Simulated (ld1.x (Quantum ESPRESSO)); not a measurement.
# A PAW potential for Rh, from input to tests

Aim: build the potential from the settings below, then test how well it stands in for the atom: other configurations, scattering, ghost states and the plane-wave cutoff that it needs.

Method: ld1.x (Quantum ESPRESSO) 7.5, LDA (PW92), scalar-relativistic.

**1. The design**

The settings as typed:

```json
{
  "element": "rhodium (Rh, Z = 45)",
  "type": "PAW",
  "frozen core": "[Ar] 3d10",
  "valence charge": "17",
  "reference configuration": "4s2 4p6 4d8 5s0.75 5p0.25",
  "partial waves": "4s (bound): rcut 1.45, rcutus 1.90 bohr; 5s (bound): rcut 1.45, rcutus 1.90 bohr; 4p (bound): rcut 1.45, rcutus 1.75 bohr; 5p (bound): rcut 1.45, rcutus 1.75 bohr; 4d (bound): rcut 1.30, rcutus 1.65 bohr; 4d channel at 0.25 Ry: rcut 1.30, rcutus 1.65 bohr",
  "local potential": "all-electron potential smoothed inside 1.55 bohr (lloc = -1)",
  "core correction": "Bessel-smoothed model core inside 0.80 bohr",
  "augmentation charge": "PSQ, radius 1.40 bohr"
}
```

An earlier all-electron run gives the scale for the radii.

All-electron outer shells of the reference configuration (LDA (PW92), scalar-relativistic, ld1.x):

| shell | level (eV) | outermost node (bohr) | outermost maximum (bohr) |
| --- | --- | --- | --- |
| 3p | -482.99 | 0.15 | 0.34 |
| 3d | -301.44 | – | 0.29 |
| 4s | -83.02 | 0.47 | 0.88 |
| 4p | -51.00 | 0.47 | 0.94 |
| 4d | -6.60 | 0.46 | 1.15 |
| 5s | -4.91 | 1.19 | 2.60 |
| 5p | -1.25 | 1.35 | 3.74 |

**2. The generation run**

Input file Rh.in:

```
 &input
   title='Rh', zed=45., rel=1, dft='PW', iswitch=3,
   config='[Kr] 4d8 5s0.75 5p0.25',
   nld=3, rlderiv=2.05, eminld=-8.0, emaxld=5.0, deld=0.04
 /
 &inputp
   pseudotype=3, lpaw=.true., tm=.true., lloc=-1, rcloc=1.55,
   nlcc=.true., new_core_ps=.true., rcore=0.80,
   which_augfun='PSQ', rmatch_augfun=1.40,
   file_pseudopw='Rh.UPF', file_wfcaegen='ae.wfc', file_wfcncgen='nc.wfc', file_beta='beta', file_chi='chi', file_wfcusgen='us.wfc'
 /
6
4S  1  0   2.00   0.00  1.45  1.90  0.0
5S  2  0   0.75   0.00  1.45  1.90  0.0
4P  2  1   6.00   0.00  1.45  1.75  0.0
5P  3  1   0.25   0.00  1.45  1.75  0.0
4D  3  2   8.00   0.00  1.30  1.65  0.0
4D  3  2   0.00   0.25  1.30  1.65  0.0
 &test
   configts(1)='4s2 4p6 4d8 5s0.75 5p0.25'
 /
```

The run is started by

```bash
ld1.x < Rh.in > Rh.out
```

Output in Rh.out (without the banner and most projector matrices):

```text
     Program LD1 v.7.5
     --------------------------- All-electron run ----------------------------

     Rh
     scalar relativistic calculation

     atomic number is 45.00
     dft =PW   lsd =0 sic =0 latt =0  beta=0.20 tr2=1.0E-14
     Exchange-correlation= PW
                           (   1   4   0   0   0   0   0)
     mesh =1233 r(mesh) =  98.82371 a.u. xmin = -7.00 dx = 0.01250
     1 Ry =  13.60569312 eV, c = 137.03599908

     n l     nl                  e(Ry)          e(Ha)          e(eV)
     1 0     1S 1( 2.00)     -1691.1681      -845.5840    -23009.5139
     2 0     2S 1( 2.00)      -245.2679      -122.6340     -3337.0402
     2 1     2P 1( 6.00)      -219.9657      -109.9828     -2992.7858
     3 0     3S 1( 2.00)       -43.8173       -21.9087      -596.1648
     3 1     3P 1( 6.00)       -35.4992       -17.7496      -482.9919
     4 0     4S 1( 2.00)        -6.1016        -3.0508       -83.0164
     4 1     4P 1( 6.00)        -3.7483        -1.8742       -50.9989
     3 2     3D 1(10.00)       -22.1552       -11.0776      -301.4375
     4 2     4D 1( 8.00)        -0.4850        -0.2425        -6.5984
     5 0     5S 1( 0.75)        -0.3611        -0.1806        -4.9134
     5 1     5P 1( 0.25)        -0.0921        -0.0460        -1.2527

     final scf error:  8.9E-15 reached in  29 iterations

     Etot =   -9558.935925 Ry,   -4779.467962 Ha, -130055.948777 eV

     Ekin =    9897.061549 Ry,    4948.530775 Ha,  134656.382260 eV
     Encl =  -23080.783019 Ry,  -11540.391509 Ha, -314030.050792 eV
     Eh   =    3892.407718 Ry,    1946.203859 Ha,   52958.904917 eV
     Exc  =    -267.622173 Ry,    -133.811087 Ha,   -3641.185162 eV

     normalization and overlap integrals

     s(1S/1S) =  1.000000  <r> =   0.0327  <r2> =    0.0014  r(max) =   0.0211
     s(2S/2S) =  1.000000  <r> =   0.1421  <r2> =    0.0238  r(max) =   0.1201
     s(2P/2P) =  1.000000  <r> =   0.1238  <r2> =    0.0187  r(max) =   0.0959
     s(3S/3S) =  1.000000  <r> =   0.3914  <r2> =    0.1753  r(max) =   0.3520
     s(3P/3P) =  1.000000  <r> =   0.3910  <r2> =    0.1777  r(max) =   0.3433
     s(4S/4S) =  1.000000  <r> =   0.9793  <r2> =    1.0882  r(max) =   0.8766
     s(4P/4P) =  1.000000  <r> =   1.0811  <r2> =    1.3428  r(max) =   0.9449
     s(3D/3D) =  1.000000  <r> =   0.3707  <r2> =    0.1643  r(max) =   0.2918
     s(4D/4D) =  1.000000  <r> =   1.5897  <r2> =    3.1586  r(max) =   1.1541
     s(5S/5S) =  1.000000  <r> =   3.2331  <r2> =   12.1105  r(max) =   2.6008
     s(5P/5P) =  1.000000  <r> =   5.0102  <r2> =   30.1871  r(max) =   3.7372

     ------------------------ End of All-electron run ------------------------

     --------------------- Generating PAW atomic setup --------------------

      Generating local potential from pseudized AE potential:
      Matching radius rcloc =   1.5500

      Local pseudo, rcloc= 1.558 Estimated cut-off energy=    10.39 Ry

      Computing core charge for nlcc:

       r > 0.80 : true rho core
      Core charge pseudized with two Bessel functions
      Integrated core pseudo-charge :   8.57
      Wfc-us  4S rcutus= 1.903  Estimated cut-off energy=    15.87 Ry
      Wfc-us  5S rcutus= 1.903  Estimated cut-off energy=    32.41 Ry
      Wfc-us  4P rcutus= 1.765  Estimated cut-off energy=    27.46 Ry
      Wfc-us  5P rcutus= 1.765  Estimated cut-off energy=    50.93 Ry
      Wfc-us  4D rcutus= 1.638  Estimated cut-off energy=    42.77 Ry
      Wfc-us  4D rcutus= 1.638  Estimated cut-off energy=    45.79 Ry

     Required augmentation: PSQ   radius:    1.400000

     Q pseudized with Bessel functions
     Expected ecutrho=     246.7476 due to l1=  2   l2=  2

     Estimated PAW energy = -460.236783 Ryd

     The PAW screened D coefficients
     2.54148     4.79916     0.00000     0.00000     0.00000     0.00000
     4.79916     3.41245     0.00000     0.00000     0.00000     0.00000
     0.00000     0.00000    -0.58835     0.59064     0.00000     0.00000
     0.00000     0.00000     0.59064     0.12812     0.00000     0.00000
     0.00000     0.00000     0.00000     0.00000    -0.46127    -0.29959
     0.00000     0.00000     0.00000     0.00000    -0.29959    -0.19051

     The PAW descreened D coefficients (US)
     1.84408    -0.42687     0.00000     0.00000     0.00000     0.00000
    -0.42687    -2.08375     0.00000     0.00000     0.00000     0.00000
     0.00000     0.00000     1.30494    -0.45036     0.00000     0.00000
     0.00000     0.00000    -0.45036    -0.95852     0.00000     0.00000
     0.00000     0.00000     0.00000     0.00000     0.80579     2.12923
     0.00000     0.00000     0.00000     0.00000     2.12923     0.60387

     ------------------- End of pseudopotential generation -------------------

     [... the all-electron block is printed once more ...]


     Computing logarithmic derivative in   2.03828
     Computing logarithmic derivative in   2.03828
     Computing the partial wave expansion
     R is outside the sphere for l=    0 j= 0.00
     R is outside the sphere for l=    0 j= 0.00
     R is outside the sphere for l=    1 j= 0.00
     R is outside the sphere for l=    1 j= 0.00
     R is outside the sphere for l=    2 j= 0.00
     R is outside the sphere for l=    2 j= 0.00

     ---------------------- Testing the pseudopotential ----------------------

     Rh
     scalar relativistic calculation

     atomic number is 45.00   valence charge is 17.00
     dft = SLA  PW   NOGX NOGC   lsd =0 sic =0 latt =0  beta=0.20 tr2=1.0E-14
     mesh =1233 r(mesh) =  98.82371 xmin = -7.00 dx = 0.01250

     n l     nl             e AE (Ry)        e PS (Ry)    De AE-PS (Ry)
     1 0     4S   1( 2.00)       -6.10159       -6.10158       -0.00001
     2 1     4P   1( 6.00)       -3.74835       -3.74834       -0.00001
     3 2     4D   1( 8.00)       -0.48498       -0.48497       -0.00000
     2 0     5S   1( 0.75)       -0.36112       -0.36113        0.00000
     3 1     5P   1( 0.25)       -0.09207       -0.09207        0.00000

     eps = 5.7E-15  iter = 11

     Etot =   -9558.935925 Ry,   -4779.467962 Ha, -130055.948777 eV
     Etotps =  -460.236796 Ry,    -230.118398 Ha,   -6261.840606 eV

     Ekin =     303.511294 Ry,     151.755647 Ha,    4129.481522 eV
     Encl =    -685.650156 Ry,    -342.825078 Ha,   -9328.745609 eV
     Ehrt =     189.524282 Ry,      94.762141 Ha,    2578.609218 eV
     Ecxc =    -267.622215 Ry,    -133.811108 Ha,   -3641.185737 eV
     (Ecc =     -25.901875 Ry,     -12.950938 Ha,    -352.412966 eV)

     ---------------------- End of pseudopotential test ----------------------
```

It took 1.5 s on 1 thread of Neoverse-V1, shared host. This counts the later configuration tests of the new file too.

Partial waves on a coarse radial grid (AE all-electron, PS pseudo):

| r (bohr) | 5p AE | 5p PS | 5s AE | 5s PS |
| --- | --- | --- | --- | --- |
| 0.095 | -0.0587 | -0.0156 | 0.1155 | 0.2159 |
| 0.190 | 0.0539 | -0.0597 | -0.0602 | 0.4153 |
| 0.285 | 0.1036 | -0.1246 | -0.1748 | 0.5835 |
| 0.380 | 0.0646 | -0.1992 | -0.1077 | 0.7088 |
| 0.475 | -0.0114 | -0.2710 | 0.0351 | 0.7838 |
| 0.570 | -0.0851 | -0.3282 | 0.1666 | 0.8058 |
| 0.665 | -0.1380 | -0.3621 | 0.2491 | 0.7771 |
| 0.760 | -0.1655 | -0.3680 | 0.2763 | 0.7039 |
| 0.855 | -0.1699 | -0.3462 | 0.2569 | 0.5959 |
| 0.950 | -0.1558 | -0.3008 | 0.2038 | 0.4643 |
| 1.045 | -0.1287 | -0.2391 | 0.1299 | 0.3211 |
| 1.140 | -0.0930 | -0.1691 | 0.0453 | 0.1770 |
| 1.235 | -0.0524 | -0.0987 | -0.0423 | 0.0409 |
| 1.330 | -0.0095 | -0.0333 | -0.1279 | -0.0811 |
| 1.425 | 0.0338 | 0.0242 | -0.2083 | -0.1860 |
| 1.520 | 0.0761 | 0.0736 | -0.2816 | -0.2735 |
| 1.615 | 0.1167 | 0.1165 | -0.3468 | -0.3452 |
| 1.710 | 0.1551 | 0.1551 | -0.4039 | -0.4040 |
| 1.805 | 0.1909 | 0.1909 | -0.4528 | -0.4529 |
| 1.900 | 0.2241 | 0.2241 | -0.4940 | -0.4940 |
| 1.995 | 0.2546 | 0.2546 | -0.5280 | -0.5280 |
| 2.090 | 0.2824 | 0.2824 | -0.5554 | -0.5554 |
| 2.185 | 0.3077 | 0.3077 | -0.5769 | -0.5769 |
| 2.280 | 0.3306 | 0.3306 | -0.5930 | -0.5930 |
| 2.375 | 0.3511 | 0.3511 | -0.6043 | -0.6043 |
| 2.470 | 0.3695 | 0.3695 | -0.6114 | -0.6114 |

**3. Testing the new file in other configurations**

Input file Rh.test.in:

```
 &input
   title='Rh', zed=45., rel=1, dft='PW', iswitch=2,
   config='[Kr] 4d8 5s0.75 5p0.25'
 /
 &test
   file_pseudo='Rh.UPF', nconf=10,
   configts(1)='4s2 4p6 4d8 5s0.75 5p0.25',
   configts(2)='4s2 4p6 4d8 5s1 5p0',
   configts(3)='4s2 4p6 4d8 5s0 5p0',
   configts(4)='4s2 4p6 4d7 5s0 5p0',
   configts(5)='4s2 4p6 4d9 5s0 5p0',
   configts(6)='4s2 4p6 4d7 5s1 5p1',
   configts(7)='4s2 4p6 4d7 5s2 5p0',
   configts(8)='4s2 4p6 4d5 5s0 5p0',
   configts(9)='4s2 4p6 4d8 5s0.75 5p0.25', lsdts(9)=1,
   configts(10)='4s2 4p6 4d8 5s1 5p0', lsdts(10)=1
 /
```

The run is started by

```bash
ld1.x < Rh.test.in > Rh.test.out
```

Rh.test.out, the pseudopotential blocks:

```text
     ---------------------- Testing the pseudopotential ----------------------

     Rh
     scalar relativistic calculation

     atomic number is 45.00   valence charge is 17.00
     dft =SLA  PW   NOGX NOGC   lsd =0 sic =0 latt =0  beta=0.20 tr2=1.0E-14
     mesh =1233 r(mesh) =  98.82371 xmin = -7.00 dx = 0.01250

     n l     nl             e AE (Ry)        e PS (Ry)    De AE-PS (Ry)
     1 0     4S   1( 2.00)       -6.10159       -6.10158       -0.00001
     2 1     4P   1( 6.00)       -3.74835       -3.74834       -0.00001
     3 2     4D   1( 8.00)       -0.48498       -0.48497       -0.00000
     2 0     5S   1( 0.75)       -0.36112       -0.36113        0.00000
     3 1     5P   1( 0.25)       -0.09207       -0.09207        0.00000

     eps = 5.7E-15  iter = 11

     Etot =   -9558.935925 Ry,   -4779.467962 Ha, -130055.948777 eV
     Etotps =  -460.236796 Ry,    -230.118398 Ha,   -6261.840606 eV

     Ekin =     303.511294 Ry,     151.755647 Ha,    4129.481522 eV
     Encl =    -685.650156 Ry,    -342.825078 Ha,   -9328.745609 eV
     Ehrt =     189.524282 Ry,      94.762141 Ha,    2578.609218 eV
     Ecxc =    -267.622215 Ry,    -133.811108 Ha,   -3641.185737 eV
     (Ecc =     -25.901875 Ry,     -12.950938 Ha,    -352.412966 eV)

     ---------------------- End of pseudopotential test ----------------------

     ---------------------- Testing the pseudopotential ----------------------

     Rh
     scalar relativistic calculation

     atomic number is 45.00   valence charge is 17.00
     dft =SLA  PW   NOGX NOGC   lsd =0 sic =0 latt =0  beta=0.20 tr2=1.0E-14
     mesh =1233 r(mesh) =  98.82371 xmin = -7.00 dx = 0.01250

     n l     nl             e AE (Ry)        e PS (Ry)    De AE-PS (Ry)
     1 0     4S   1( 2.00)       -6.06754       -6.06751       -0.00003
     2 1     4P   1( 6.00)       -3.71405       -3.71405       -0.00000
     3 2     4D   1( 8.00)       -0.45172       -0.45175        0.00003
     2 0     5S   1( 1.00)       -0.33703       -0.33704        0.00001
     3 1     5P   1( 0.00)       -0.07111       -0.07111        0.00000

     eps = 2.0E-15  iter = 14

     Etot =   -9559.002682 Ry,   -4779.501341 Ha, -130056.857051 eV
     Etotps =  -460.303565 Ry,    -230.151783 Ha,   -6262.749055 eV
     dEtot_ae =      -0.066757 Ry
     dEtot_ps =      -0.066770 Ry,   Delta E=       0.000013 Ry

     Ekin =     303.606382 Ry,     151.803191 Ha,    4130.775266 eV
     Encl =    -686.350634 Ry,    -343.175317 Ha,   -9338.276107 eV
     Ehrt =     190.097234 Ry,      95.048617 Ha,    2586.404629 eV
     Ecxc =    -267.656547 Ry,    -133.828274 Ha,   -3641.652842 eV
     (Ecc =     -25.901875 Ry,     -12.950938 Ha,    -352.412966 eV)

     ---------------------- End of pseudopotential test ----------------------

     ---------------------- Testing the pseudopotential ----------------------

     Rh
     scalar relativistic calculation

     atomic number is 45.00   valence charge is 17.00
     dft =SLA  PW   NOGX NOGC   lsd =0 sic =0 latt =0  beta=0.20 tr2=1.0E-14
     mesh =1233 r(mesh) =  98.82371 xmin = -7.00 dx = 0.01250

     n l     nl             e AE (Ry)        e PS (Ry)    De AE-PS (Ry)
     1 0     4S   1( 2.00)       -6.63747       -6.63888        0.00142
     2 1     4P   1( 6.00)       -4.28618       -4.28737        0.00120
     3 2     4D   1( 8.00)       -1.01787       -1.01839        0.00052
     2 0     5S   1( 0.00)       -0.81653       -0.81651       -0.00002
     3 1     5P   1( 0.00)       -0.46537       -0.46541        0.00004

     eps = 8.3E-15  iter = 28

     Etot =   -9558.430602 Ry,   -4779.215301 Ha, -130049.073508 eV
     Etotps =  -459.731380 Ry,    -229.865690 Ha,   -6254.964072 eV
     dEtot_ae =       0.505323 Ry
     dEtot_ps =       0.505416 Ry,   Delta E=      -0.000093 Ry

     Ekin =     302.724448 Ry,     151.362224 Ha,    4118.775941 eV
     Encl =    -675.796124 Ry,    -337.898062 Ha,   -9194.674674 eV
     Ehrt =     180.647431 Ry,      90.323716 Ha,    2457.833512 eV
     Ecxc =    -267.307135 Ry,    -133.653568 Ha,   -3636.898851 eV
     (Ecc =     -25.901875 Ry,     -12.950938 Ha,    -352.412966 eV)

     ---------------------- End of pseudopotential test ----------------------
```

7 tests gave no usable energy difference (4s2 4p6 4d7 5s0 5p0; 4s2 4p6 4d9 5s0 5p0; 4s2 4p6 4d7 5s1 5p1; 4s2 4p6 4d7 5s2 5p0; others); the test run stopped with "negative rho".

Excitation and ionisation energies from 4s2 4p6 4d8 5s0.75 5p0.25, with the error of the potential.

| valence configuration | charge | ΔE all-electron (eV) | error AE − PS (meV) |
| --- | --- | --- | --- |
| 4s2 4p6 4d8 5s1 5p0 | 0 | -0.908 | +0.2 |
| 4s2 4p6 4d8 5s0 5p0 | +1 | 6.875 | -1.3 |

**4. Does it scatter like the atom?**

Taken from the files of the generation run. The phase is arctan(r·u′/u) with u = r·R, unwrapped, with energies in Ry. A pole is an energy at which the radial function vanishes at the test radius. The pseudo phase is shifted by a multiple of π to meet the all-electron one at the reference energy. Levels narrower than the energy grid can be missing from the poles. Left out: p, where the overlap operator is not positive , so their phases aren't trusted. The last column is the largest difference on the grid between −1 and +1 Ry.

| channel | radius (bohr) | reference (Ry) | poles AE | poles PS | window around the reference with phases within 0.05 rad (Ry) | largest difference near zero (rad) |
| --- | --- | --- | --- | --- | --- | --- |
| s | 2.04 | -0.36 | -5.95 | -5.95 | the whole range | 0.004 |
| d | 2.04 | -0.48 | 0.50 | 0.50 | below 4.5 | 0.000 |

Phases (rad) along the scan:

| E (Ry) | s AE | s PS | d AE | d PS |
| --- | --- | --- | --- | --- |
| -8.00 | 1.354 | 1.355 | 1.394 | 1.394 |
| -7.52 | 1.335 | 1.335 | 1.388 | 1.388 |
| -7.04 | 1.298 | 1.299 | 1.381 | 1.382 |
| -6.56 | 1.176 | 1.177 | 1.374 | 1.374 |
| -6.08 | -1.403 | -1.403 | 1.366 | 1.366 |
| -5.60 | -1.693 | -1.693 | 1.356 | 1.356 |
| -5.12 | -1.746 | -1.746 | 1.345 | 1.345 |
| -4.64 | -1.776 | -1.776 | 1.331 | 1.331 |
| -4.16 | -1.801 | -1.801 | 1.315 | 1.315 |
| -3.68 | -1.825 | -1.825 | 1.294 | 1.294 |
| -3.20 | -1.852 | -1.851 | 1.267 | 1.267 |
| -2.72 | -1.883 | -1.883 | 1.229 | 1.229 |
| -2.24 | -1.921 | -1.921 | 1.170 | 1.170 |
| -1.76 | -1.972 | -1.971 | 1.063 | 1.063 |
| -1.28 | -2.041 | -2.041 | 0.809 | 0.809 |
| -0.80 | -2.144 | -2.144 | -0.097 | -0.097 |
| -0.32 | -2.309 | -2.309 | -1.162 | -1.162 |
| 0.16 | -2.598 | -2.598 | -1.471 | -1.471 |
| 0.64 | -3.087 | -3.085 | -1.600 | -1.600 |
| 1.12 | -3.658 | -3.653 | -1.677 | -1.677 |
| 1.60 | -4.051 | -4.045 | -1.738 | -1.738 |
| 2.08 | -4.274 | -4.268 | -1.796 | -1.796 |
| 2.56 | -4.407 | -4.401 | -1.859 | -1.858 |
| 3.04 | -4.492 | -4.486 | -1.939 | -1.936 |
| 3.52 | -4.552 | -4.546 | -2.053 | -2.046 |
| 4.00 | -4.597 | -4.590 | -2.238 | -2.220 |
| 4.48 | -4.632 | -4.625 | -2.580 | -2.530 |
| 4.96 | -4.661 | -4.653 | -3.175 | -3.070 |

**5. Cutoff and ghost test in a Bessel basis**

This step uses the generator's waves and projectors in a separate script. Basis: spherical Bessel functions vanishing at 20 bohr, q² up to the cutoff; potential fixed at the reference.

No cutoffs are read. The overlap operator is not positive in p (lowest eigenvalue -0.477), so the test is not defined there. The ghost test is not conclusive.

**6. What came out**

```
                                                quantity                                                 value
                                                 cutoffs                                        not determined
                                            bound ghosts                                        not determined
                            largest test error (AE − PS)  -1.3 meV, for 4s2 4p6 4d8 5s0 5p0 (7 tests unsolved)
largest phase difference near zero energy, channels read                                             0.004 rad
         lowest eigenvalue of the overlap (Bessel basis)                                            -0.477 (p)
               density cutoff estimated by the generator                                                247 Ry
```

What this shows: The overlap operator is not positive definite in p, so a plane-wave run would break down once the basis is large enough. By total energies transferability is very good where solved: the largest error is 1.3 meV on 6.9 eV, for 4s2 4p6 4d8 5s0 5p0. The test run broke off, so later configurations gave nothing; the verdict rests on few tests. No cutoffs are read. Ghosts could not be judged. Near zero energy the phases of the channels with partial waves that could be evaluated agree within 0.004 rad. These are tests on the free atom; a crystal test is still owed.
